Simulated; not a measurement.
# SnF4 (SMILES [F][Sn]([F])([F])[F]): HSE06/def2-SVP (core potential)

Aim: the vertical ionisation energy of SnF4 at HSE06/def2-SVP (core potential), from 2 runs. 

The calculation is run with an electronic-structure code.

48 further runs of the same task are left out: 21 that didn't finish, 27 set aside as unsound or not needed. Runs told in other sessions of the task aren't counted.

## 1. Starting point

The species is SnF4 (5 atoms), meant as a singlet with charge 0. As SMILES, `[F][Sn]([F])([F])[F]`. The shape is that of a PBE0-D4/def2-TZVP optimisation.

Bond lengths: F1–Sn2 1.876 Å, Sn2–F3 1.876 Å, Sn2–F4 1.876 Å, Sn2–F5 1.876 Å. Angles: F1–Sn2–F3 109.5°, F1–Sn2–F4 109.5°, F1–Sn2–F5 109.5°, F3–Sn2–F4 109.5°, F3–Sn2–F5 109.5°, F4–Sn2–F5 109.5°.

## 2. A single-point energy at HSE06/def2-SVP (core potential)

Input file job.yaml:

```yaml
crystal:
  periodic: [false, false, false]
  atoms:
    - {symbol: F, position_ang: [0.130300, -0.871400, 1.656700]}
    - {symbol: Sn, position_ang: [0.009900, -0.014700, -0.008300]}
    - {symbol: F, position_ang: [-1.285400, 1.340000, 0.078100]}
    - {symbol: F, position_ang: [-0.477600, -1.263800, -1.320800]}
    - {symbol: F, position_ang: [1.672500, 0.736200, -0.447200]}
basis:
  gaussian: {orbitals: def2-SVP}
hamiltonian: {xc: {name: HSE06}}
accuracy: high
output: {orbitals: {seedname: orbitals}}
```

Run with:

```sh
$ dft run job.yaml --threads 1 --pin off --max-ram 3480MiB --events-out events.jsonl --progress --plain --runs-dir runs
```

The program printed:

```text
Warning: RAYON_NUM_THREADS=1 ignored (pool sized by the plan → 1); use --threads N
Functional definition: HSE06
  name "HSE06"
  parameter a = 0.25
  parameter omega = 0.11/bohr
  exchange = pbe_x - a*pbe_x_sr(omega) + a*exact_x_sr(omega)
  correlation = pbe_c
1743 factors; integrals over basis functions are off by at most 3.2e-9 eV
84 factors; integrals over basis functions are off by at most 2.2e-9 eV
mean field evaluation 1: about -16675.3267 eV, gradient 6.2e1 eV
mean field evaluation 2: about -16662.9462 eV, gradient 1.1e2 eV
mean field evaluation 4: about -16681.5791 eV, gradient 7.7e-1 eV
mean field evaluation 8: about -16681.6785 eV, gradient 1.5e-2 eV
mean field evaluation 16: about -16681.6785 eV, gradient 2.1e-6 eV
mean field -16681.67851385 eV, -613.0403781363 hartree, gradient 7.3e-8 eV, S^2 0.000000; 0 other end points of the search recorded, 0 dependent functions left out
reference -16681.67851791 eV, -613.0403782855 hartree; 29, 29 occupied and 53, 53 virtual orbitals, 1743 factors
Total energy: -16681.67851791 eV, -613.0403782855 hartree
```

Run time: 7.5 s. Hardware: 1 thread of Arm Neoverse V1, shared host; peak memory 0.28 GiB.

## 3. The doublet cation at the same level

Input file job.yaml:

```yaml
crystal:
  periodic: [false, false, false]
  atoms:
    - symbol: F
      position_ang: [0.130300, -0.871400, 1.656700]
    - symbol: Sn
      position_ang: [0.009900, -0.014700, -0.008300]
    - symbol: F
      position_ang: [-1.285400, 1.340000, 0.078100]
    - symbol: F
      position_ang: [-0.477600, -1.263800, -1.320800]
    - symbol: F
      position_ang: [1.672500, 0.736200, -0.447200]
basis:
  gaussian:
    orbitals: def2-SVP
total_charge: 1
magnetization:
  spin_polarized: true
  initial_magnetization: 1
hamiltonian:
  xc: hse06
accuracy: high
output: {orbitals: {seedname: orbitals}}
```

Run with:

```sh
$ dft run job.yaml --threads 1 --pin off --max-ram 3480MiB --events-out events.jsonl --progress --plain --runs-dir runs
```

The program printed:

```text
Warning: RAYON_NUM_THREADS=1 ignored (pool sized by the plan → 1); use --threads N
Functional definition: HSE06
  name "HSE06"
  parameter a = 0.25
  parameter omega = 0.11/bohr
  exchange = pbe_x - a*pbe_x_sr(omega) + a*exact_x_sr(omega)
  correlation = pbe_c
1746 factors; integrals over basis functions are off by at most 3.2e-9 eV
84 factors; integrals over basis functions are off by at most 2.2e-9 eV
mean field evaluation 1: about -16656.7451 eV, gradient 5.6e1 eV
mean field evaluation 2: about -16629.9251 eV, gradient 1.0e2 eV
mean field evaluation 4: about -16663.3202 eV, gradient 2.9e1 eV
mean field evaluation 8: about -16666.9873 eV, gradient 1.7e0 eV
mean field evaluation 16: about -16667.0863 eV, gradient 1.1e-1 eV
mean field evaluation 32: about -16667.0869 eV, gradient 5.0e-4 eV
mean field evaluation 64: about -16667.0756 eV, gradient 9.9e-2 eV
mean field evaluation 96: about -16667.0868 eV, gradient 2.2e-2 eV
mean field evaluation 128: about -16665.6979 eV, gradient 1.7e1 eV
mean field evaluation 160: about -16667.0586 eV, gradient 2.4e0 eV
mean field evaluation 192: about -16667.0553 eV, gradient 2.4e-1 eV
mean field -16667.08690859 eV, -612.5041465332 hartree, gradient 2.6e-8 eV, S^2 0.756561; 20 other end points of the search recorded, 0 dependent functions left out
reference -16667.08691265 eV, -612.5041466828 hartree; 29, 28 occupied and 53, 54 virtual orbitals, 1746 factors
Total energy: -16667.08691265 eV, -612.5041466828 hartree
```

Run time: 2.4 min. Hardware: 1 thread of Arm Neoverse V1, shared host; peak memory 0.56 GiB.

## 4. What came out

At HSE06/def2-SVP (core potential):

```
                                          quantity          value
                        singlet SnF4: total energy  -613.04038 Eh
                         singlet SnF4: HOMO energy      -11.69 eV
                         singlet SnF4: LUMO energy       -3.82 eV
                       singlet SnF4: HOMO–LUMO gap        7.87 eV
                      doublet cation: total energy  -612.50415 Eh
doublet cation: HOMO energy (highest over α and β)      -18.19 eV
 doublet cation: LUMO energy (lowest over α and β)      -17.50 eV
                              doublet cation: ⟨S²⟩          0.757
vertical ionisation energy (to the doublet cation)      14.592 eV
```

In words: Removing an electron at fixed nuclei costs 14.59 eV (1408 kJ/mol). The negative HOMO energy of the first species, 11.69 eV, lies 2.91 eV below that difference.
